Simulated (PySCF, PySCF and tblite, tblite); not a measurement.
# C5H8F2: a scan of pseudorotation, part 4 of 4

PySCF and tblite. Atoms count from 0.

## Step 18: Couplings, coordinate held at 288.1: B3LYP/pcJ-1+6-31G*

Job settings and geometry (Å):

```
{"job": {"kind": "j", "xc": "B3LYP", "basis": {"default": "6-31G*", "H": "pcJ-1", "F": "pcJ-1"}, "nuclei": ["H", "F"], "every": 4, "pop": false}, "charge": 0, "multiplicity": 1}
F      1.140160     2.108582     0.623062
C      0.673495     1.057550    -0.132565
C      1.178153    -0.281850     0.399977
C      0.174026    -1.288452    -0.159298
C     -1.163227    -0.535306    -0.255657
F     -2.026121    -0.975586     0.729789
C     -0.849668     0.949983    -0.045901
H      1.014140     1.247947    -1.157330
H      2.200997    -0.495139     0.096381
H      1.135659    -0.255122     1.489687
H      0.065991    -2.164105     0.478192
H      0.479407    -1.620734    -1.151509
H     -1.684089    -0.732671    -1.198302
H     -1.356881     1.593414    -0.761958
H     -1.162857     1.236342     0.959177
```

What it wrote:

```text
coarse grid: 12568 points
cycle   1  E = -394.9783445322  dE =  7.828e-01  |g| = 7.083e-01  |ddm| = 3.165e+00
cycle   2  E = -394.9108513155  dE =  6.749e-02  |g| = 1.014e+00  |ddm| = 1.093e+00
cycle   3  E = -395.0631112970  dE = -1.523e-01  |g| = 9.010e-02  |ddm| = 6.314e-01
cycle   4  E = -395.0644608582  dE = -1.350e-03  |g| = 4.383e-02  |ddm| = 1.011e-01
cycle   5  E = -395.0648928389  dE = -4.320e-04  |g| = 4.489e-03  |ddm| = 4.023e-02
cycle   6  E = -395.0648966426  dE = -3.804e-06  |g| = 1.467e-03  |ddm| = 5.402e-03
final grid: 122224 points
cycle   7  E = -395.0460358782  dE = -1.070e-04  |g| = 8.588e-03  |ddm| = 2.642e-02
cycle   8  E = -395.0460183479  dE =  1.753e-05  |g| = 1.319e-02  |ddm| = 1.557e-02
cycle   9  E = -395.0460505378  dE = -3.219e-05  |g| = 9.179e-04  |ddm| = 9.386e-03
cycle  10  E = -395.0460506665  dE = -1.287e-07  |g| = 3.611e-04  |ddm| = 9.161e-04
cycle  11  E = -395.0460506918  dE = -2.537e-08  |g| = 4.307e-05  |ddm| = 2.967e-04
cycle  12  E = -395.0460506922  dE = -3.533e-10  |g| = 1.760e-05  |ddm| = 5.035e-05
converged SCF energy = -395.0460506922

Indirect spin-spin couplings (Hz)
  i      j    bonds     total        FC       PSO       DSO        SD
  0 F    5 F    4     -4.126     0.456    -3.782    -0.827     0.027
  0 F    7 H    2     61.243    56.710     8.923    -0.855    -3.535
  0 F    8 H    3     -1.289    -2.039     1.501    -0.626    -0.124
  0 F    9 H    3     18.988    18.323     0.907     0.359    -0.601
  0 F   10 H    4      1.235     1.702     0.898    -1.302    -0.064
  0 F   11 H    4     -1.899    -1.270     0.581    -1.306     0.096
  0 F   12 H    4      0.717     1.308     0.710    -1.382     0.082
  0 F   13 H    3     -0.636    -1.215     1.469    -0.708    -0.182
  0 F   14 H    3     23.005    22.635     0.556     0.524    -0.709
  5 F    7 H    4      0.972     1.501     0.869    -1.415     0.018
  5 F    9 H    4     -0.410    -0.444     0.187     0.075    -0.228
  5 F   10 H    3     30.594    30.068     0.638     0.615    -0.727
  5 F   11 H    3     26.520    27.576     0.839    -1.586    -0.308
  5 F   12 H    2     62.018    58.527     8.166    -0.818    -3.857
  5 F   13 H    3      7.358     7.107     1.631    -1.103    -0.277
  5 F   14 H    3     37.737    37.709     0.076     0.821    -0.870
  7 H    8 H    3      7.144     7.074    -0.155     0.224         -
  7 H    9 H    3      9.832    10.749     1.695    -2.612         -
  7 H   10 H    4     -1.355    -0.794     1.207    -1.767         -
  7 H   13 H    3      8.487     8.374    -0.283     0.396         -
  7 H   14 H    3      9.356    10.228     1.609    -2.480         -
  8 H    9 H    2    -13.095   -12.764     1.662    -1.994         -
  8 H   10 H    3      0.283     0.660     0.735    -1.113         -
  8 H   11 H    3      9.004     8.901    -0.133     0.237         -
  8 H   13 H    4      0.568     1.121     1.285    -1.838         -
  8 H   14 H    4     -1.094    -0.524     1.243    -1.812         -
  9 H   10 H    3     10.750    10.628    -0.278     0.400         -
  9 H   11 H    3     13.811    14.661     1.660    -2.510         -
  9 H   12 H    4     -1.162    -0.533     1.310    -1.940         -
  9 H   13 H    4     -0.918    -0.329     1.273    -1.862         -
  9 H   14 H    4      0.440     0.177    -0.741     1.004         -
 10 H   11 H    2    -15.999   -15.660     1.713    -2.052         -
 10 H   12 H    3      0.287     0.790     1.013    -1.516         -
 10 H   13 H    4     -1.261    -0.640     1.401    -2.022         -
 10 H   14 H    4      1.395     1.734     0.720    -1.058         -
 11 H   12 H    3      9.354     9.120    -0.491     0.725         -
 11 H   13 H    4     -0.196     0.152     0.677    -1.025         -
 11 H   14 H    4     -1.080    -0.453     1.352    -1.980         -
 12 H   13 H    3      8.960     8.792    -0.416     0.584         -
 12 H   14 H    3      4.681     5.425     1.414    -2.158         -
 13 H   14 H    2    -15.407   -15.115     1.503    -1.795         -
```

It took 31 s on 1 thread of Arm Neoverse V1, shared host; peak memory 0.92 GiB.

This run: HOMO -8.58 eV, LUMO 0.87 eV; dipole 2.28 D.

## Step 19: The scan in numbers

Job settings and geometry (Å):

```
{"job": {"smiles": "FC1CCC(F)C1", "charge": 0, "mult": 1, "motion": "pseudorotation", "what": "5-membered ring", "atoms": [1, 2, 3, 4, 6], "ring": [1, 2, 3, 4, 6], "study": "scan", "drives": [{"terms": [["phase", [1, 2, 3, 4, 6], 1]], "values": [0, 18, 36, 54, 72, 90, 108, 126, 144, 162, 180, 198, 216, 234, 252, 270, 288, 306, 324, 342], "periodic": true}], "seed": 424, "jobs": [{"kind": "nmr", "xc": "PBE0", "basis": "pcSseg-1", "every": 2}, {"kind": "j", "xc": "B3LYP", "basis": {"default": "6-31G*", "H": "pcJ-1", "F": "pcJ-1"}, "nuclei": ["H", "F"], "every": 4}], "xc": "PBE0", "basis": "pcSseg-1", "kind": "scan"}, "charge": 0, "multiplicity": 1}
F      0.931082     2.144329     0.742446
C      0.610585     1.099249    -0.093857
C      1.174982    -0.223533     0.421631
C      0.264016    -1.260909    -0.226829
C     -1.128892    -0.629584    -0.156206
F     -1.749335    -1.013118     1.017975
C     -0.909015     0.888448    -0.153707
H      1.025161     1.364107    -1.073917
H      2.224959    -0.358839     0.171330
H      1.063716    -0.246489     1.506575
H      0.282324    -2.219351     0.288376
H      0.539826    -1.414110    -1.270428
H     -1.794577    -0.969310    -0.956185
H     -1.354583     1.366608    -1.023304
H     -1.360364     1.314140     0.743362
```

What it wrote:

```text
coordinate    xTB      DFT (kcal/mol)
   359.90    0.613    0.001
    17.90    1.018        -
    35.90    1.309    0.565
    54.00    1.419        -
    72.10    1.314    0.714
    90.10    1.007        -
   108.10    0.610    0.068
   126.10    0.248        -
   144.00    0.023    0.024
   162.00    0.008        -
   179.90    0.198    0.883
   197.90    0.495        -
   216.00    0.743    1.606
   234.00    0.837        -
   252.10    0.731    1.520
   270.10    0.490        -
   288.10    0.200    0.891
   306.00    0.000        -
   323.90    0.022    0.000
   341.90    0.249        -
```

Shieldings (ppm) of atoms that vary much, hydrogens weighed ten times:

| coordinate (°) | DFT energy (kcal/mol) | F5 | F0 | H13 | H11 | H8 |
| --- | --- | --- | --- | --- | --- | --- |
| 359.9 | 0.00 | 373.7 | 359.1 | 29.73 | 30.34 | 29.39 |
| 35.9 | 0.56 | 365.3 | 354.9 | 30.04 | 30.01 | 29.59 |
| 72.1 | 0.71 | 354.4 | 364.2 | 29.98 | 29.59 | 29.98 |
| 108.1 | 0.07 | 358.9 | 372.6 | 29.71 | 29.40 | 30.31 |
| 144.0 | 0.02 | 377.6 | 362.4 | 29.17 | 29.61 | 30.30 |
| 179.9 | 0.88 | 384.4 | 359.5 | 28.98 | 29.70 | 29.90 |
| 216.0 | 1.61 | 383.2 | 373.1 | 29.14 | 29.59 | 29.56 |
| 252.1 | 1.52 | 373.9 | 384.4 | 29.17 | 29.57 | 29.61 |
| 288.1 | 0.89 | 359.3 | 384.3 | 28.98 | 29.89 | 29.70 |
| 323.9 | 0.00 | 362.5 | 377.9 | 29.17 | 30.32 | 29.63 |

Couplings (Hz) that vary most:

| coordinate (°) | F5–H11 | F5–H13 | F0–H8 | F0–H13 | F5–H10 | F0–H9 |
| --- | --- | --- | --- | --- | --- | --- |
| 359.9 | 36.5 | 35.3 | 7.2 | 23.8 | 16.0 | 37.3 |
| 72.1 | 24.1 | 32.9 | 35.0 | 35.3 | 36.7 | 26.6 |
| 144.0 | -0.8 | 6.4 | 35.0 | 25.2 | 24.5 | 18.8 |
| 216.0 | -0.6 | -1.2 | 7.9 | -0.3 | 25.0 | 33.9 |
| 288.1 | 26.5 | 7.4 | -1.3 | -0.6 | 30.6 | 19.0 |

## Step 20: Outcome

This closing draws on all 4 parts.

```
                   quantity                        value
energy range along the scan  DFT 1.61, xTB 1.42 kcal/mol
             range of σ(F5)           354.4 to 384.4 ppm
```

What this shows: The coupling F5–H11 swings from -0.8 to 36.5 Hz along the coordinate. The DFT energy changes by 1.61 kcal/mol over the points computed, against kT of 0.59 kcal/mol at 298 K.
